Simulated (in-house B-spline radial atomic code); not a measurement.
# Es⁴⁺: a fraction of an electron moved 6p → 5f

How does the B3LYP energy of Es⁴⁺ change when part of an electron is moved 6p → 5f?

The numbers are computed with in-house B-spline radial atomic code version 1 (scalar-relativistic (spin-free one-electron X2C) B3LYP, spin-polarised, spherical fractional occupations, Fermi nucleus, basis-set limit), except any that are marked as measured or tabulated.

**1. What is computed**

* element: einsteinium (Z = 99)
* charge: +4
* electrons: 95
* configuration: [Rn] 5f9
* Hamiltonian: scalar-relativistic (X2C)
* nucleus: Fermi, rms radius 5.850 fm

The outer shells:

[Rn] 5f9
```
[Rn] core
5f [↑↓][↑↓][↑ ][↑ ][↑ ][↑ ][↑ ]
```

Where spins are not typed, each open shell is filled with up spins first.

**2. The start, at fraction 0**

Input settings:

```ini
Z = 99
electrons = 95.0
configuration = [Rn] 5f9
hamiltonian = x2c
method = b3lyp
spin_polarised = True
nucleus = fermi
rms_radius = 5.850476623640732
mass_number = 252
atomic_mass = 252.082979173
speed_of_light = 137.035999084
```

From the run's result record (rounded, not every field):

```text
{
  "status": "converged",
  "scf [iteration, energy, orbital gradient]": [
    [1, -33809.8934772, 1.95],
    [2, -33825.5765321, 0.796],
    [3, -33837.5662002, 0.203],
    [4, -33838.2280822, 0.06],
    [5, -33838.2919474, 0.0277],
    [6, -33838.302957, 0.00441],
    [7, -33838.3031033, 0.00224],
    [8, -33838.303279, 0.000273],
    [9, -33838.303281, 1.13e-05],
    [10, -33838.303281, 6.15e-07]
  ],
  "energy [hartree]": {"total": -33838.303281, "kinetic": 43314.7316391, "nuclear": -88973.2189437, "coulomb": 12378.0869921, "exact_exchange": -109.513222882, "xc": -448.389745587},
  "orbitals [hartree, bohr; first row names the columns]": [
    ["name", "occ", "eps", "<r>", "<r^2>", "<1/r>", "r_max"],
    ["1s up", 1.0, -5091.4274, 0.011208, 0.00018454, 166.89, 0.0059478],
    ["1s down", 1.0, -5091.4275, 0.011208, 0.00018454, 166.89, 0.0059478],
    ["2s up", 1.0, -982.0989, 0.050029, 0.0030441, 40.452, 0.04272],
    ["2s down", 1.0, -982.09776, 0.050028, 0.003044, 40.452, 0.04272],
    ["2p up", 3.0, -802.02049, 0.04775, 0.0028178, 27.419, 0.036557],
    ["2p down", 3.0, -802.01933, 0.047749, 0.0028178, 27.419, 0.036557],
    ["3s up", 1.0, -255.73082, 0.13142, 0.019944, 14.052, 0.12243],
    ["3s down", 1.0, -255.69811, 0.13142, 0.019942, 14.053, 0.12242],
    ["3p up", 3.0, -206.26117, 0.13673, 0.021828, 10.668, 0.12617],
    ["3p down", 3.0, -206.22549, 0.13672, 0.021825, 10.669, 0.12616],
    ["3d up", 5.0, -164.44495, 0.12613, 0.018597, 9.4953, 0.104],
    ["3d down", 5.0, -164.41261, 0.12612, 0.018593, 9.4962, 0.10399],
    ["4s up", 1.0, -69.51255, 0.28391, 0.091171, 5.8763, 0.27191],
    ["4s down", 1.0, -69.492099, 0.28393, 0.091182, 5.8749, 0.27194],
    ["4p up", 3.0, -53.249817, 0.30731, 0.10742, 4.7179, 0.29241],
    ["4p down", 3.0, -53.232252, 0.3073, 0.1074, 4.7174, 0.29244],
    ["4d up", 5.0, -37.46566, 0.31961, 0.11754, 4.1642, 0.29647],
    ["4d down", 5.0, -37.445613, 0.31955, 0.11747, 4.1642, 0.2965],
    ["5s up", 1.0, -17.430234, 0.57965, 0.37576, 2.6033, 0.55504],
    ["5s down", 1.0, -17.327451, 0.57838, 0.37414, 2.6117, 0.55428],
    ["5p up", 3.0, -12.183981, 0.65219, 0.47749, 2.1297, 0.61695],
    ["5p down", 3.0, -12.05107, 0.65057, 0.4752, 2.1369, 0.61581],
    ["4f up", 7.0, -21.92948, 0.31018, 0.1118, 3.8042, 0.25374],
    ["4f down", 7.0, -21.891915, 0.31019, 0.11178, 3.8034, 0.25388],
    ["5d up", 5.0, -6.8079695, 0.75656, 0.64949, 1.7643, 0.69165],
    ["5d down", 5.0, -6.6379857, 0.75496, 0.64711, 1.7697, 0.68991],
    ["6s up", 1.0, -3.8989629, 1.2483, 1.7376, 1.0989, 1.1541],
    ["6s down", 1.0, -3.7894812, 1.2586, 1.7669, 1.0864, 1.1584],
    ["6p up", 3.0, -2.5541925, 1.5137, 2.5636, 0.8616, 1.369],
    ["6p down", 3.0, -2.4771589, 1.5342, 2.6337, 0.84662, 1.3804],
    ["5f up", 7.0, -1.9682003, 1.0429, 1.2918, 1.2561, 0.83516],
    ["5f down", 2.0, -1.7240756, 1.072, 1.3782, 1.2307, 0.83862]
  ],
  "sum_r [bohr^k]": {"-1": 955.4696, "1": 46.42179, "2": 44.93366}
}
```

Wall time 0.36 s (1 thread, shared host).

**3. 0.125 electron moved 6p → 5f**

The settings differ from step 2 so:

```diff
@@ -2,3 +2,3 @@
 electrons = 95.0
-configuration = [Rn] 5f9
+configuration = [Xe] 4f14 5d10 5f9.125 6s2 6p5.875
 hamiltonian = x2c
```

Main fields:

```text
{
  "status": "converged",
  "scf [iteration, energy, orbital gradient]": [
    [1, -33809.6396265, 1.95],
    [2, -33825.3136415, 0.913],
    [3, -33837.4664474, 0.197],
    [4, -33838.1333865, 0.0539],
    [5, -33838.1979392, 0.0281],
    [6, -33838.2090966, 0.00442],
    [7, -33838.209237, 0.00225],
    [8, -33838.2094132, 0.000278],
    [9, -33838.2094153, 1.1e-05],
    [10, -33838.2094153, 6.46e-07]
  ],
  "energy [hartree]": {"total": -33838.2094153, "kinetic": 43314.5075659, "nuclear": -88974.2488595, "coulomb": 12379.4433214, "exact_exchange": -109.50450677, "xc": -448.406936358},
  "orbitals [hartree, bohr; first row names the columns]": [
    ["name", "occ", "eps", "<r>"],
    ["1s up", 1.0, -5091.4165, 0.011208],
    ["1s down", 1.0, -5091.4162, 0.011208],
    ["2s up", 1.0, -982.08491, 0.050028],
    ["2s down", 1.0, -982.08365, 0.050028],
    ["2p up", 3.0, -802.0067, 0.04775],
    ["2p down", 3.0, -802.0053, 0.047749],
    ["3s up", 1.0, -255.71378, 0.13142],
    ["3s down", 1.0, -255.68179, 0.13142],
    ["3p up", 3.0, -206.24411, 0.13673],
    ["3p down", 3.0, -206.2092, 0.13672],
    ["3d up", 5.0, -164.42799, 0.12613],
    ["3d down", 5.0, -164.3964, 0.12612],
    ["4s up", 1.0, -69.495979, 0.28391],
    ["4s down", 1.0, -69.475749, 0.28393],
    ["4p up", 3.0, -53.233379, 0.30731],
    ["4p down", 3.0, -53.215928, 0.3073],
    ["4d up", 5.0, -37.4492, 0.31961],
    ["4d down", 5.0, -37.429416, 0.31955],
    ["5s up", 1.0, -17.413351, 0.57967],
    ["5s down", 1.0, -17.312671, 0.57844],
    ["5p up", 3.0, -12.167506, 0.65227],
    ["5p down", 3.0, -12.037563, 0.65069],
    ["4f up", 7.0, -21.912578, 0.31018],
    ["4f down", 7.0, -21.875816, 0.31019],
    ["5d up", 5.0, -6.7927523, 0.75684],
    ["5d down", 5.0, -6.6266161, 0.75518],
    ["5f up", 7.0, -1.9573896, 1.0453],
    ["5f down", 2.125, -1.7179217, 1.0734],
    ["6s up", 1.0, -3.8922896, 1.2494],
    ["6s down", 1.0, -3.7798928, 1.2592],
    ["6p up", 3.0, -2.5504657, 1.5153],
    ["6p down", 2.875, -2.4666884, 1.536]
  ],
  "sum_r [bohr^k]": {"-1": 955.48, "1": 46.39896, "2": 44.87687},
  "energy_minus_base [hartree]": 0.0938656624
}
```

It took 0.26 s on 1 thread, shared host.

energy_minus_base is the energy less that of the reference run.

**4. 0.25 electron moved 6p → 5f**

The settings differ from step 3 so:

```diff
@@ -2,3 +2,3 @@
 electrons = 95.0
-configuration = [Xe] 4f14 5d10 5f9.125 6s2 6p5.875
+configuration = [Xe] 4f14 5d10 5f9.25 6s2 6p5.75
 hamiltonian = x2c
```

Main fields:

```text
{
  "status": "converged",
  "scf [iteration, energy, orbital gradient]": [
    [1, -33809.3859829, 1.95],
    [2, -33825.0508545, 0.881],
    [3, -33837.3671933, 0.189],
    [4, -33838.0392075, 0.0539],
    [5, -33838.1044676, 0.0285],
    [6, -33838.1157777, 0.00438],
    [7, -33838.1159077, 0.00226],
    [8, -33838.1160874, 0.000284],
    [9, -33838.1160896, 1.01e-05],
    [10, -33838.1160896, 6.84e-07]
  ],
  "energy [hartree]": {"total": -33838.1160896, "kinetic": 43314.2848853, "nuclear": -88975.273052, "coulomb": 12380.793182, "exact_exchange": -109.496839193, "xc": -448.424265721},
  "orbitals [hartree, bohr; first row names the columns]": [
    ["name", "occ", "eps", "<r>"],
    ["1s up", 1.0, -5091.4056, 0.011208],
    ["1s down", 1.0, -5091.405, 0.011208],
    ["2s up", 1.0, -982.071, 0.050028],
    ["2s down", 1.0, -982.06962, 0.050028],
    ["2p up", 3.0, -801.99299, 0.04775],
    ["2p down", 3.0, -801.99136, 0.047749],
    ["3s up", 1.0, -255.69683, 0.13142],
    ["3s down", 1.0, -255.66557, 0.13142],
    ["3p up", 3.0, -206.22714, 0.13673],
    ["3p down", 3.0, -206.193, 0.13672],
    ["3d up", 5.0, -164.41113, 0.12613],
    ["3d down", 5.0, -164.38029, 0.12612],
    ["4s up", 1.0, -69.479498, 0.28391],
    ["4s down", 1.0, -69.459488, 0.28393],
    ["4p up", 3.0, -53.217029, 0.30731],
    ["4p down", 3.0, -53.199692, 0.3073],
    ["4d up", 5.0, -37.432829, 0.31961],
    ["4d down", 5.0, -37.413307, 0.31955],
    ["5s up", 1.0, -17.396544, 0.57969],
    ["5s down", 1.0, -17.297958, 0.5785],
    ["5p up", 3.0, -12.1511, 0.65234],
    ["5p down", 3.0, -12.024112, 0.6508],
    ["4f up", 7.0, -21.895767, 0.31019],
    ["4f down", 7.0, -21.859804, 0.3102],
    ["5d up", 5.0, -6.7775946, 0.75712],
    ["5d down", 5.0, -6.6152914, 0.7554],
    ["5f up", 7.0, -1.9466389, 1.0477],
    ["5f down", 2.25, -1.7117987, 1.0749],
    ["6s up", 1.0, -3.8856359, 1.2505],
    ["6s down", 1.0, -3.770333, 1.2597],
    ["6p up", 3.0, -2.5467503, 1.5169],
    ["6p down", 2.75, -2.4562427, 1.5378]
  ],
  "sum_r [bohr^k]": {"-1": 955.4904, "1": 46.37619, "2": 44.82011},
  "energy_minus_base [hartree]": 0.18719135
}
```

Wall time 0.25 s (1 thread, shared host).

**5. 0.375 electron moved 6p → 5f**

The settings differ from step 4 so:

```diff
@@ -2,3 +2,3 @@
 electrons = 95.0
-configuration = [Xe] 4f14 5d10 5f9.25 6s2 6p5.75
+configuration = [Xe] 4f14 5d10 5f9.375 6s2 6p5.625
 hamiltonian = x2c
```

Main fields:

```text
{
  "status": "converged",
  "scf [iteration, energy, orbital gradient]": [
    [1, -33809.1325475, 1.95],
    [2, -33824.7881836, 0.848],
    [3, -33837.268434, 0.19],
    [4, -33837.9455451, 0.0538],
    [5, -33838.011533, 0.0289],
    [6, -33838.0229996, 0.00435],
    [7, -33838.0231196, 0.00227],
    [8, -33838.0233023, 0.000291],
    [9, -33838.0233047, 9.2e-06],
    [10, -33838.0233047, 7.1e-07]
  ],
  "energy [hartree]": {"total": -33838.0233047, "kinetic": 43314.0635948, "nuclear": -88976.291511, "coulomb": 12382.1365588, "exact_exchange": -109.490215782, "xc": -448.441731398},
  "orbitals [hartree, bohr; first row names the columns]": [
    ["name", "occ", "eps", "<r>"],
    ["1s up", 1.0, -5091.3948, 0.011208],
    ["1s down", 1.0, -5091.3939, 0.011208],
    ["2s up", 1.0, -982.05717, 0.050028],
    ["2s down", 1.0, -982.05568, 0.050028],
    ["2p up", 3.0, -801.97935, 0.047749],
    ["2p down", 3.0, -801.97749, 0.047749],
    ["3s up", 1.0, -255.67998, 0.13142],
    ["3s down", 1.0, -255.64945, 0.13142],
    ["3p up", 3.0, -206.21027, 0.13673],
    ["3p down", 3.0, -206.17689, 0.13672],
    ["3d up", 5.0, -164.39437, 0.12613],
    ["3d down", 5.0, -164.36427, 0.12612],
    ["4s up", 1.0, -69.463107, 0.28391],
    ["4s down", 1.0, -69.443318, 0.28393],
    ["4p up", 3.0, -53.200767, 0.30731],
    ["4p down", 3.0, -53.183546, 0.3073],
    ["4d up", 5.0, -37.416545, 0.31961],
    ["4d down", 5.0, -37.397285, 0.31955],
    ["5s up", 1.0, -17.379814, 0.57971],
    ["5s down", 1.0, -17.283312, 0.57856],
    ["5p up", 3.0, -12.134764, 0.65241],
    ["5p down", 3.0, -12.010718, 0.65091],
    ["4f up", 7.0, -21.879048, 0.31019],
    ["4f down", 7.0, -21.84388, 0.3102],
    ["5d up", 5.0, -6.7624966, 0.7574],
    ["5d down", 5.0, -6.6040121, 0.75561],
    ["5f up", 7.0, -1.9359482, 1.0502],
    ["5f down", 2.375, -1.7057073, 1.0764],
    ["6s up", 1.0, -3.8790021, 1.2515],
    ["6s down", 1.0, -3.7608023, 1.2602],
    ["6p up", 3.0, -2.5430463, 1.5184],
    ["6p down", 2.625, -2.4458225, 1.5396]
  ],
  "sum_r [bohr^k]": {"-1": 955.5006, "1": 46.35347, "2": 44.76339},
  "energy_minus_base [hartree]": 0.279976302
}
```

Wall time 0.25 s (1 thread, shared host).

**6. 0.5 electron moved 6p → 5f**

The settings differ from step 5 so:

```diff
@@ -2,3 +2,3 @@
 electrons = 95.0
-configuration = [Xe] 4f14 5d10 5f9.375 6s2 6p5.625
+configuration = [Xe] 4f14 5d10 5f9.5 6s2 6p5.5
 hamiltonian = x2c
```

Main fields:

```text
{
  "status": "converged",
  "scf [iteration, energy, orbital gradient]": [
    [1, -33808.8793209, 1.95],
    [2, -33824.5256413, 0.815],
    [3, -33837.1701657, 0.191],
    [4, -33837.8523988, 0.0538],
    [5, -33837.9191362, 0.0293],
    [6, -33837.9307629, 0.00432],
    [7, -33837.9308731, 0.00228],
    [8, -33837.9310588, 0.000297],
    [9, -33837.9310612, 9.27e-06],
    [10, -33837.9310612, 7.21e-07]
  ],
  "energy [hartree]": {"total": -33837.9310612, "kinetic": 43313.8436889, "nuclear": -88977.3042207, "coulomb": 12383.4734339, "exact_exchange": -109.48463217, "xc": -448.459331045},
  "orbitals [hartree, bohr; first row names the columns]": [
    ["name", "occ", "eps", "<r>"],
    ["1s up", 1.0, -5091.384, 0.011208],
    ["1s down", 1.0, -5091.3828, 0.011208],
    ["2s up", 1.0, -982.04342, 0.050028],
    ["2s down", 1.0, -982.04181, 0.050028],
    ["2p up", 3.0, -801.9658, 0.047749],
    ["2p down", 3.0, -801.96371, 0.047749],
    ["3s up", 1.0, -255.66323, 0.13142],
    ["3s down", 1.0, -255.63342, 0.13142],
    ["3p up", 3.0, -206.1935, 0.13673],
    ["3p down", 3.0, -206.16089, 0.13672],
    ["3d up", 5.0, -164.3777, 0.12613],
    ["3d down", 5.0, -164.34835, 0.12612],
    ["4s up", 1.0, -69.446807, 0.28391],
    ["4s down", 1.0, -69.427238, 0.28394],
    ["4p up", 3.0, -53.184595, 0.30731],
    ["4p down", 3.0, -53.167488, 0.30731],
    ["4d up", 5.0, -37.400351, 0.31961],
    ["4d down", 5.0, -37.381351, 0.31955],
    ["5s up", 1.0, -17.363161, 0.57973],
    ["5s down", 1.0, -17.268733, 0.57863],
    ["5p up", 3.0, -12.118498, 0.65249],
    ["5p down", 3.0, -11.997383, 0.65103],
    ["4f up", 7.0, -21.862419, 0.31019],
    ["4f down", 7.0, -21.828044, 0.3102],
    ["5d up", 5.0, -6.7474586, 0.75768],
    ["5d down", 5.0, -6.5927785, 0.75583],
    ["5f up", 7.0, -1.9253178, 1.0527],
    ["5f down", 2.5, -1.6996477, 1.0779],
    ["6s up", 1.0, -3.8723883, 1.2526],
    ["6s down", 1.0, -3.751301, 1.2608],
    ["6p up", 3.0, -2.5393536, 1.52],
    ["6p down", 2.5, -2.4354282, 1.5414]
  ],
  "sum_r [bohr^k]": {"-1": 955.5108, "1": 46.33079, "2": 44.70672},
  "energy_minus_base [hartree]": 0.372219762
}
```

Wall time 0.25 s (1 thread, shared host).

(Continued in part 2 of 2.)
